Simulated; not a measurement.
# V11CoSi4: levels at named points

Aim: the gap, band edges and levels at named points of V11CoSi4.

Method: DFT PBE, scalar-relativistic, plane waves, PAW.

That is the level of the relaxation; later steps name their own.

## 1. The structure to begin with

The structure is tetragonal, space group I-42m (No. 121). Conventional cell: a = 6.639 Å, b = 6.639 Å, c = 9.389 Å, α = 90.00°, β = 90.00°, γ = 90.00°. Around Co (site symmetry -42m) lie 2 V at 2.35 Å and 4 Si at 2.62 Å. V (site symmetry -42m) has 2 V at 2.35 Å and 4 Si at 2.62 Å as nearest neighbours. Around V (site symmetry 1) lie 2 V at 2.35 Å and 4 Si at 2.62 Å. V (site symmetry 2mm) has 1 Co at 2.35 Å and 1 V at 2.35 Å and 4 Si at 2.62 Å as nearest neighbours. Si (site symmetry m) has 11 V at 2.62 Å and 1 Co at 2.62 Å as nearest neighbours.

Structure file:

```xyz
16
Lattice="-4.6943 4.6943 0.0000 0.0000 4.6943 -4.6943 -4.6943 0.0000 -4.6943" Properties=species:S:1:pos:R:3 pbc="T T T"
Co   -3.5207    4.6943   -2.3472
V    -3.5207    4.6943   -7.0415
V    -7.0415    3.5207   -4.6943
V    -2.3472    3.5207   -4.6943
V    -5.8679    4.6943   -7.0415
V    -5.8679    4.6943   -2.3472
V    -2.3472    5.8679   -4.6943
V    -7.0415    5.8679   -4.6943
V    -4.6943    2.3472   -5.8679
V    -4.6943    7.0415   -5.8679
V    -4.6943    7.0415   -3.5207
V    -4.6943    2.3472   -3.5207
Si   -4.6943    4.6943   -4.6943
Si    0.0000    0.0000    0.0000
Si   -7.0415    7.0415   -7.0415
Si   -2.3472    2.3472   -2.3472
```

## 2. Quick check of gap, pressure and forces

Contents of input.yaml:

```yaml
crystal:
  lattice:
    - [-4.69431308, 4.69431308, 0.0]
    - [0.0, 4.69431308, -4.69431308]
    - [-4.69431308, 0.0, -4.69431308]
  atoms:
    - { symbol: Co, position: [0.625, 0.375, 0.125], spin: 3.0 }
    - { symbol: V, position: [0.125, 0.875, 0.625], spin: 2.0 }
    - { symbol: V, position: [0.625, 0.125, 0.875], spin: 2.0 }
    - { symbol: V, position: [0.125, 0.625, 0.375], spin: 2.0 }
    - { symbol: V, position: [0.375, 0.625, 0.875], spin: 2.0 }
    - { symbol: V, position: [0.875, 0.125, 0.375], spin: 2.0 }
    - { symbol: V, position: [0.375, 0.875, 0.125], spin: 2.0 }
    - { symbol: V, position: [0.875, 0.375, 0.625], spin: 2.0 }
    - { symbol: V, position: [0.125, 0.375, 0.875], spin: 2.0 }
    - { symbol: V, position: [0.625, 0.875, 0.375], spin: 2.0 }
    - { symbol: V, position: [0.875, 0.625, 0.125], spin: 2.0 }
    - { symbol: V, position: [0.375, 0.125, 0.625], spin: 2.0 }
    - { symbol: Si, position: [0.5, 0.5, 0.5] }
    - { symbol: Si, position: [0.0, 0.0, 0.0] }
    - { symbol: Si, position: [0.75, 0.75, 0.75] }
    - { symbol: Si, position: [0.25, 0.25, 0.25] }
basis:
  ecutwfc: 420
kpoints:
  mp_grid: { grid: [4, 4, 4] }
hamiltonian:
  xc: pbe
scf:
  occupations: { method: gaussian, width: 0.1 }
  lower_state_search: "off"
output:
  forces: true
  stress: true
  eigenvalues: true
  populations: true
magnetization:
  spin_polarized: true
```

The run is started by

```sh
dft run input.yaml --threads 4 --pin off --max-ram 10240MiB --backend cpu --events-out ev --progress --plain --runs-dir out
```

The program printed, shortened:

```text
Warning: RAYON_NUM_THREADS=4 ignored (pool sized by the plan → 4); use --threads N
[...]
Pseudopotentials: kind: paw
Pseudopotential: Co, paw, valence charge 17, recommended cutoff 420 eV (normal), Co.paw
Pseudopotential: V, paw, valence charge 13, recommended cutoff 420 eV (normal), V.paw
Pseudopotential: Si, paw, valence charge 4, recommended cutoff 420 eV (normal), Si.paw
Functional definition: PBE
[...]
Crystal: 16 atoms, lattice volume = 206.893 Å³
Basis set: ecut = 420 eV, 4015 PW (Γ), exchange–correlation on 90×90×90 points (8 copies of the dense FFT grid, shifted against one another)
Bands: 121, of which v1, the nominal top of the filled ones, is band 88 counted from 1 (87 counted from 0)
Symmetry: 8 space group operations
Space group: I-42m (ITA 121), of the structure as read, at distance tolerance 5.9e-5 Å
Magnetic group: BNS 121.327 (UNI 987), of the structure as read, at distance tolerance 5.9e-5 Å
k-points: 13 of 64 (time reversal used)
[...]
Starting moments: Σ|m| = 25 μB on 12 of 16 sites
[...]
SCF iter   1: F=—  HF=-39709.314944 eV  |F-HF|=—  |Δ(HF+E_count)|=         —  Δρ=1.32e-1 (↑1.32e-1 ↓8.61e-2)  dr2=8.93e0  dr2_m=2.13e1  M=9.095 μB ∫|m|=9.609 μB  β_m=0.30  ethr=3.10e-3  ⟨swp⟩=5.3  Hψ=10303  notcnv=0
[...]
spin=Collinear: Kerker preconditioning applied to the charge; magnetization (m = ρ↑ − ρ↓) channel mixes plain (no charge-response kernel on spin).
[...]
spin-set hold released at iteration 10 (site moments contracting): the magnetisation degrees of freedom join the quasi-Newton model from the next iteration; the mixer history was flushed
[...]
WARN: the starting moments were not kept: the SCF closed with an absolute magnetisation of 3.7e-5 μB, where they sum to 25 μB in size (12 sites). That is at most 0.1 of that sum. Measured as dr2_m measures the in/out step, that magnetisation stands 2.3e-10 eV from none, at or under the [...]
SCF converged after 30 iterations
Magnetization: -0.0000 μB (88.0000 up, 88.0000 down)
Absolute magnetization: 0.0000 μB (∫|ρ↑−ρ↓|, with the PAW one-centre terms)
Spin contamination: 0.0000 ħ² per cell (⟨S²⟩ above its minimum at these occupations)
[...]
Free energy (F): -39713.747758 eV
[...]
E sigma→0 (E₀):  -39713.716844 eV
Entropy (-TS):   -0.061828 eV (-3.864 meV/atom)
Fermi energy:    15.816612 eV
[...]
--- Forces (eV/Å), atoms counted from 1 ---
  atom   1  Co     0.00000000    -0.00000000     0.00000000
  atom   2  V      0.00000000    -0.00000000     0.00000000
  atom   3  V      0.07198333    -0.03144127     0.08939012
  atom   4  V      0.07198333    -0.03144127    -0.08939012
  atom   5  V      0.17653989     0.00000000     0.00000000
  atom   6  V     -0.17653989     0.00000000     0.00000000
  atom   7  V      0.07198333     0.03144127    -0.08939012
  atom   8  V      0.07198333     0.03144127     0.08939012
[...]
--- Stress (GPa, compression-positive) ---
       -1.611118       0.000000       0.000000
        0.000000      -3.929127       0.000000
        0.000000       0.000000      -3.929127
  P = ⅓ Tr σ = -3.1565 GPa (-31.565 kbar)
--- Band table (eV; the first three rows and the last of 26) ---
[...]
--- Löwdin populations: 16 sites ---
  site symbol       q [e]    m [muB]
     0     Co     16.6255     0.0000
     1      V     12.6825     0.0000
     2      V     12.6669    -0.0000
     3      V     12.6669    -0.0000
     4      V     12.6460    -0.0000
     5      V     12.6460    -0.0000
     6      V     12.6669    -0.0000
     7      V     12.6669    -0.0000
     8      V     12.6669    -0.0000
     9      V     12.6669    -0.0000
    10      V     12.6669    -0.0000
    11      V     12.6669    -0.0000
    12     Si      4.5627     0.0000
    13     Si      4.5627     0.0000
    14     Si      4.5627     0.0000
    15     Si      4.5627     0.0000
  spilling = 0.010307 (of n_electrons = 176.000000)
```

Wall time 30 s (4 threads of Intel Xeon 6975P-C (Granite Rapids), shared host); peak memory 1.1 GiB.

By site:

| atom | Löwdin electrons |
| --- | --- |
| Co1 | 16.63 |
| V2 | 12.68 |
| V3 | 12.67 |
| V4 | 12.67 |
| V5 | 12.65 |
| V6 | 12.65 |
| V7 | 12.67 |
| V8 | 12.67 |
| V9 | 12.67 |
| V10 | 12.67 |
| V11 | 12.67 |
| V12 | 12.67 |
| Si13 | 4.56 |
| Si14 | 4.56 |
| Si15 | 4.56 |
| Si16 | 4.56 |

The Löwdin counts miss 1.81 of the 176 electrons, which the atomic orbitals do not span, so they are no charges.

The probe gives pressure -3.2 GPa, largest force 0.22 eV/Å, gap on this mesh none (metal). The gap decides the next run's mesh: 8×8×8 points.

(Part 1 of 2 ends here.)
